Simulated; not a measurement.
# SiSe (SMILES [Si][Se]): wB97X/aug-cc-pVTZ

What is the vertical electron affinity of SiSe at wB97X/aug-cc-pVTZ? 

The results are computed with an electronic-structure code.

20 further runs of the same task are left out: 20 set aside as unsound or not needed.

**1. The molecule**

SiSe has 2 atoms, charge 0, and is taken as a singlet. As SMILES, `[Si][Se]`. The coordinates come from a PBE0-D4/def2-TZVP relaxation.

Bond lengths: Si1–Se2 2.062 Å.

**2. A single-point energy at wB97X/aug-cc-pVTZ**

File run.yaml:

```yaml
crystal:
  periodic: [false, false, false]
  atoms:
    - symbol: Si
      position_ang: [0.000000, 0.000000, 0.031440]
    - symbol: Se
      position_ang: [-0.000000, -0.000000, 2.093090]
basis:
  gaussian: {orbitals: aug-cc-pVTZ}
hamiltonian: {xc: {name: wB97X}}
accuracy: high
output: {orbitals: {seedname: orbitals}}
```

Command:

```sh
$ dft run run.yaml --threads 1 --pin off --max-ram 3480MiB --events-out events.jsonl --progress --plain --runs-dir runs
```

Output:

```text
Warning: RAYON_NUM_THREADS=1 ignored (pool sized by the plan → 1); use --threads N
Functional definition: wB97X
  name "wB97X"
  parameter omega = 0.3/bohr
  parameter cx = 0.157706
  parameter cx1 = 0.726479
  parameter cx2 = 1.04760
  parameter cx3 = -5.70635
  parameter cx4 = 13.2794
  parameter css1 = -4.33879
  parameter css2 = 18.2308
  parameter css3 = -31.7430
  parameter css4 = 17.2901
  parameter cos1 = 2.37031
  parameter cos2 = -11.3995
  parameter cos3 = 6.58405
  parameter cos4 = -3.78132
  exchange = spin_sum(e_x_unif_sr(omega)*poly(b97_u_x, 1 - cx, cx1, cx2, cx3, cx4)) + cx*exact_x_sr(omega)
      + exact_x_lr(omega)
  correlation = spin_sum(e_c_pw_same_spin*poly(b97_u_same, 1, css1, css2, css3, css4))
      + integral(e_c_pw_opposite_spin*poly(b97_u_opposite, 1, cos1, cos2, cos3, cos4))
1391 factors; integrals over basis functions are off by at most 4.1e-9 eV
410 factors; integrals over basis functions are off by at most 1.6e-9 eV
mean field evaluation 1: about -73228.4614 eV, gradient 1.5e1 eV
mean field evaluation 2: about -73228.4494 eV, gradient 1.8e1 eV
mean field evaluation 4: about -73229.3453 eV, gradient 3.8e-1 eV
mean field evaluation 8: about -73229.3924 eV, gradient 5.3e-2 eV
mean field evaluation 16: about -73229.3924 eV, gradient 2.8e-5 eV
mean field -73229.39243884 eV, -2691.1305354625 hartree, gradient 5.4e-8 eV, S^2 0.000000; 0 other end points of the search recorded, 0 dependent functions left out
reference -73229.39243580 eV, -2691.1305353508 hartree; 24, 24 occupied and 85, 85 virtual orbitals, 1391 factors
Total energy: -73229.39243580 eV, -2691.1305353508 hartree
```

Wall time 28 s (1 thread of Arm Neoverse V1, shared host); peak memory 0.45 GiB.

**3. The doublet anion**

File run.yaml:

```yaml
crystal:
  periodic: [false, false, false]
  atoms:
    - {symbol: Si, position_ang: [0.000000, 0.000000, 0.031440]}
    - {symbol: Se, position_ang: [-0.000000, -0.000000, 2.093090]}
basis:
  gaussian: {orbitals: aug-cc-pVTZ}
magnetization: {spin_polarized: true, initial_magnetization: 1}
total_charge: -1
accuracy: high
hamiltonian: {xc: {name: wB97X}}
output: {orbitals: {seedname: orbitals}}
```

Command:

```sh
$ dft run run.yaml --threads 1 --pin off --max-ram 3480MiB --events-out events.jsonl --progress --plain --runs-dir runs
```

Output:

```text
Warning: RAYON_NUM_THREADS=1 ignored (pool sized by the plan → 1); use --threads N
Functional definition: wB97X
  name "wB97X"
  parameter omega = 0.3/bohr
  parameter cx = 0.157706
  parameter cx1 = 0.726479
  parameter cx2 = 1.04760
  parameter cx3 = -5.70635
  parameter cx4 = 13.2794
  parameter css1 = -4.33879
  parameter css2 = 18.2308
  parameter css3 = -31.7430
  parameter css4 = 17.2901
  parameter cos1 = 2.37031
  parameter cos2 = -11.3995
  parameter cos3 = 6.58405
  parameter cos4 = -3.78132
  exchange = spin_sum(e_x_unif_sr(omega)*poly(b97_u_x, 1 - cx, cx1, cx2, cx3, cx4)) + cx*exact_x_sr(omega)
      + exact_x_lr(omega)
  correlation = spin_sum(e_c_pw_same_spin*poly(b97_u_same, 1, css1, css2, css3, css4))
      + integral(e_c_pw_opposite_spin*poly(b97_u_opposite, 1, cos1, cos2, cos3, cos4))
1391 factors; integrals over basis functions are off by at most 4.1e-9 eV
410 factors; integrals over basis functions are off by at most 1.6e-9 eV
mean field evaluation 1: about -73229.2051 eV, gradient 1.2e1 eV
mean field evaluation 2: about -73229.6822 eV, gradient 9.6e0 eV
mean field evaluation 4: about -73229.9765 eV, gradient 6.8e-1 eV
mean field evaluation 8: about -73230.0348 eV, gradient 1.4e-1 eV
mean field evaluation 16: about -73230.0361 eV, gradient 3.4e-3 eV
mean field evaluation 32: about -73230.0361 eV, gradient 1.8e-7 eV
mean field -73230.03614257 eV, -2691.1541911381 hartree, gradient 8.3e-8 eV, S^2 0.758169; 0 other end points of the search recorded, 0 dependent functions left out
reference -73230.03614136 eV, -2691.1541910937 hartree; 25, 24 occupied and 84, 85 virtual orbitals, 1391 factors
Total energy: -73230.03614136 eV, -2691.1541910937 hartree
```

Wall time 75 s (1 thread of Arm Neoverse V1, shared host); peak memory 0.73 GiB.

**4. Outcome**

Level: wB97X/aug-cc-pVTZ.

| quantity | value |
| --- | --- |
| singlet SiSe: total energy | -2691.13054 Eh |
| singlet SiSe: HOMO energy | -9.99 eV |
| singlet SiSe: LUMO energy | -0.51 eV |
| singlet SiSe: HOMO–LUMO gap | 9.48 eV |
| doublet anion: total energy | -2691.15419 Eh |
| doublet anion: HOMO energy (highest over α and β) | -0.78 eV |
| doublet anion: LUMO energy (lowest over α and β) | 4.11 eV |
| doublet anion: ⟨S²⟩ | 0.758 |
| vertical electron affinity (to the doublet anion) | 0.644 eV |

At fixed nuclei the extra electron is bound by 0.64 eV (62.1 kJ/mol).
